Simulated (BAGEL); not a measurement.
# HF/6-31G(d) (density fitting with qzvpp-jkfit, spherical functions) run of CH6FNSi (SMILES CN[SiH2]F)

What is the vertical singlet–triplet gap of CH6FNSi at HF/6-31G* (density fitting with qzvpp-jkfit, spherical functions)? 

The calculation is run with BAGEL 1.2.2.

### Step 1. Starting point

CH6FNSi has 10 atoms, charge 0, and is taken as a singlet. SMILES: `CN[SiH2]F`. The coordinates come from a PBE0-D4/def2-TZVP relaxation. This is one conformer, not always the lowest.

Bond lengths: C1–N2 1.449 Å, N2–Si3 1.693 Å, Si3–F4 1.606 Å, C1–H5 1.096 Å, C1–H6 1.094 Å, C1–H7 1.092 Å, N2–H8 1.007 Å, Si3–H9 1.480 Å, Si3–H10 1.481 Å. Some angles: C1–N2–Si3 125.5°, N2–Si3–F4 114.8°, C1–N2–H8 113.9°, Si3–N2–H8 118.7°, N2–C1–H5 112.9°, N2–C1–H6 111.2°, N2–C1–H7 109.4°, N2–Si3–H9 108.0°, N2–Si3–H10 108.5°, F4–Si3–H9 106.1°.

### Step 2. A single-point energy at HF/6-31G(d) (density fitting with qzvpp-jkfit, spherical functions)

The input, input.json:

```json
{ "bagel" : [

{
  "title" : "molecule",
  "basis" : "6-31gs.json",
  "df_basis" : "qzvpp-jkfit",
  "angstrom" : true,
  "geometry" : [
    { "atom" : "C", "xyz" : [   -0.849800,    0.857200,   -0.709100 ] },
    { "atom" : "N", "xyz" : [   -0.509200,   -0.078400,    0.343000 ] },
    { "atom" : "Si", "xyz" : [    1.025800,   -0.740400,    0.610900 ] },
    { "atom" : "F", "xyz" : [    1.444900,   -1.904300,   -0.413400 ] },
    { "atom" : "H", "xyz" : [   -1.310500,    0.373600,   -1.577700 ] },
    { "atom" : "H", "xyz" : [   -1.532000,    1.630300,   -0.344200 ] },
    { "atom" : "H", "xyz" : [    0.055800,    1.360600,   -1.055300 ] },
    { "atom" : "H", "xyz" : [   -1.307300,   -0.518400,    0.772500 ] },
    { "atom" : "H", "xyz" : [    1.028500,   -1.356200,    1.956800 ] },
    { "atom" : "H", "xyz" : [    2.036700,    0.324700,    0.419600 ] }
  ]
},
{
  "title" : "hf"
},
{
  "title" : "print",
  "file" : "orbitals.molden",
  "orbitals" : true
}

]}
```

The basis set 6-31G* is read from a file made from the Basis Set Exchange's data (not shown).

On the command line:

```console
$ BAGEL_NUM_THREADS=1 BAGEL input.json > input.out
```

What it wrote:

```text
* using 1 threads per process

  ===============================================================
  ===============================================================

  *** Geometry ***

  { "atom" : "C", "xyz" : [     -1.605889,      1.619873,     -1.340005 ] },
  { "atom" : "N", "xyz" : [     -0.962249,     -0.148155,      0.648176 ] },
  { "atom" : "Si", "xyz" : [      1.938481,     -1.399153,      1.154434 ] },
  { "atom" : "F", "xyz" : [      2.730465,     -3.598605,     -0.781213 ] },
  { "atom" : "H", "xyz" : [     -2.476486,      0.706002,     -2.981421 ] },
  { "atom" : "H", "xyz" : [     -2.895060,      3.080821,     -0.650444 ] },
  { "atom" : "H", "xyz" : [      0.105447,      2.571161,     -1.994228 ] },
  { "atom" : "H", "xyz" : [     -2.470439,     -0.979634,      1.459813 ] },
  { "atom" : "H", "xyz" : [      1.943583,     -2.562847,      3.697816 ] },
  { "atom" : "H", "xyz" : [      3.848805,      0.613594,      0.792929 ] },

  Number of auxiliary basis functions:      465

  Since a DF basis is specified, we compute 2- and 3-index integrals:
    o Being stored without compression. Storage requirement is 0.019 GB

  Number of basis functions:       72
  Number of electrons      :       42

    * METHOD: MOLECULE                             0.14

  *** RHF ***

  === Nuclear Repulsion ===
   179.0223737762

      * DIIS with orbital gradients will be used.

  === RHF iteration (6-31gs.json) ===
      0       -484.01895843          0.02328528           0.03
      1       -484.17293687          0.01348359           0.03
      2       -484.23974894          0.00153865           0.03
      3       -484.24094589          0.00022522           0.03
      4       -484.24096791          0.00007674           0.03
      5       -484.24097090          0.00001622           0.03
      6       -484.24097107          0.00000619           0.03
      7       -484.24097110          0.00000170           0.03
      8       -484.24097110          0.00000038           0.03
      9       -484.24097110          0.00000015           0.03
     10       -484.24097110          0.00000004           0.03
     11       -484.24097110          0.00000001           0.03
     12       -484.24097110          0.00000001           0.03
    * SCF iteration converged.

    * Permanent dipole moment:
           (    0.670027,    -0.497311,    -0.177401) a.u.

    * METHOD: HF                                   0.44

    * METHOD: PRINT                                0.01

  ===============================================================
```

Run time: 0.76 s. Hardware: 1 thread of AMD EPYC 9R45 (Zen 5), shared host; peak memory 0.1 GiB.

### Step 3. The triplet

The input, input.json:

```json
{ "bagel": [

{
  "title": "molecule",
  "basis": "6-31gs.json",
  "df_basis": "qzvpp-jkfit",
  "angstrom": true,
  "geometry": [
    { "atom": "C", "xyz": [   -0.849800,    0.857200,   -0.709100 ] },
    { "atom": "N", "xyz": [   -0.509200,   -0.078400,    0.343000 ] },
    { "atom": "Si", "xyz": [    1.025800,   -0.740400,    0.610900 ] },
    { "atom": "F", "xyz": [    1.444900,   -1.904300,   -0.413400 ] },
    { "atom": "H", "xyz": [   -1.310500,    0.373600,   -1.577700 ] },
    { "atom": "H", "xyz": [   -1.532000,    1.630300,   -0.344200 ] },
    { "atom": "H", "xyz": [    0.055800,    1.360600,   -1.055300 ] },
    { "atom": "H", "xyz": [   -1.307300,   -0.518400,    0.772500 ] },
    { "atom": "H", "xyz": [    1.028500,   -1.356200,    1.956800 ] },
    { "atom": "H", "xyz": [    2.036700,    0.324700,    0.419600 ] }
  ]
},
{ "title": "uhf", "nopen": 2 },
{ "title": "print", "file": "orbitals.molden", "orbitals": true }

]}
```

The basis set 6-31G* is read from a file made from the Basis Set Exchange's data (not shown).

On the command line:

```console
$ BAGEL_NUM_THREADS=1 BAGEL input.json > input.out
```

What it wrote:

```text
* using 1 threads per process

  ===============================================================
  ===============================================================

  *** Geometry ***

  { "atom" : "C", "xyz" : [     -1.605889,      1.619873,     -1.340005 ] },
  { "atom" : "N", "xyz" : [     -0.962249,     -0.148155,      0.648176 ] },
  { "atom" : "Si", "xyz" : [      1.938481,     -1.399153,      1.154434 ] },
  { "atom" : "F", "xyz" : [      2.730465,     -3.598605,     -0.781213 ] },
  { "atom" : "H", "xyz" : [     -2.476486,      0.706002,     -2.981421 ] },
  { "atom" : "H", "xyz" : [     -2.895060,      3.080821,     -0.650444 ] },
  { "atom" : "H", "xyz" : [      0.105447,      2.571161,     -1.994228 ] },
  { "atom" : "H", "xyz" : [     -2.470439,     -0.979634,      1.459813 ] },
  { "atom" : "H", "xyz" : [      1.943583,     -2.562847,      3.697816 ] },
  { "atom" : "H", "xyz" : [      3.848805,      0.613594,      0.792929 ] },

  Number of auxiliary basis functions:      465

  Since a DF basis is specified, we compute 2- and 3-index integrals:
    o Being stored without compression. Storage requirement is 0.019 GB

  Number of basis functions:       72
  Number of electrons      :       42

    * METHOD: MOLECULE                             0.14

  *** Open-shell HF ***

  === Nuclear Repulsion ===
   179.0223737762

      * DIIS with orbital gradients will be used.

  === UHF iteration (6-31gs.json) ===
      0       -483.74843627          0.04045952           0.06
      1       -483.91135103          0.02455172           0.06
      2       -483.96513170          0.01416599           0.06
      3       -483.98875917          0.00253765           0.06
      4       -483.99335603          0.00095594           0.06
      5       -483.99415274          0.00045167           0.06
      6       -483.99443234          0.00023268           0.06
      7       -483.99454569          0.00017210           0.06
      8       -483.99463453          0.00010687           0.06
      9       -483.99467024          0.00005838           0.06
     10       -483.99468093          0.00003933           0.06
     11       -483.99468654          0.00002815           0.06
     12       -483.99469095          0.00001896           0.06
     13       -483.99469269          0.00001478           0.06
     14       -483.99469451          0.00000947           0.06
     15       -483.99469496          0.00000583           0.06
     16       -483.99469506          0.00000424           0.06
     17       -483.99469511          0.00000293           0.06
     18       -483.99469514          0.00000137           0.06
     19       -483.99469515          0.00000063           0.06
     20       -483.99469515          0.00000045           0.05
     21       -483.99469515          0.00000032           0.06
     22       -483.99469515          0.00000019           0.05
     23       -483.99469515          0.00000014           0.06
     24       -483.99469515          0.00000010           0.06
     25       -483.99469515          0.00000006           0.06
     26       -483.99469515          0.00000004           0.06
     27       -483.99469515          0.00000003           0.06
     28       -483.99469515          0.00000001           0.06
     29       -483.99469515          0.00000001           0.06
    * SCF iteration converged.

    * S^2 (UHF) is 2.0114

    * Permanent dipole moment:
           (    0.357535,    -1.488171,     0.332427) a.u.

    * METHOD: UHF                                  1.81

    * METHOD: PRINT                                0.01

  ===============================================================
```

Run time: 2.1 s. Hardware: 1 thread of AMD EPYC 9R45 (Zen 5), shared host; peak memory 0.1 GiB.

### Step 4. Outcome

Level: HF/6-31G* (density fitting with qzvpp-jkfit, spherical functions).

| quantity | value |
| --- | --- |
| singlet: total energy | -484.24097 Eh |
| singlet: dipole moment | 2.17 D |
| singlet: HOMO energy | -10.68 eV |
| singlet: LUMO energy | 4.86 eV |
| singlet: HOMO–LUMO gap | 15.54 eV |
| triplet: total energy | -483.99470 Eh |
| triplet: dipole moment | 3.98 D |
| triplet: ⟨S²⟩ | 2.011 |
| vertical energy of the triplet above the singlet | 6.702 eV |

**Reading.** At this shape the triplet lies 6.70 eV (647 kJ/mol) above the singlet.
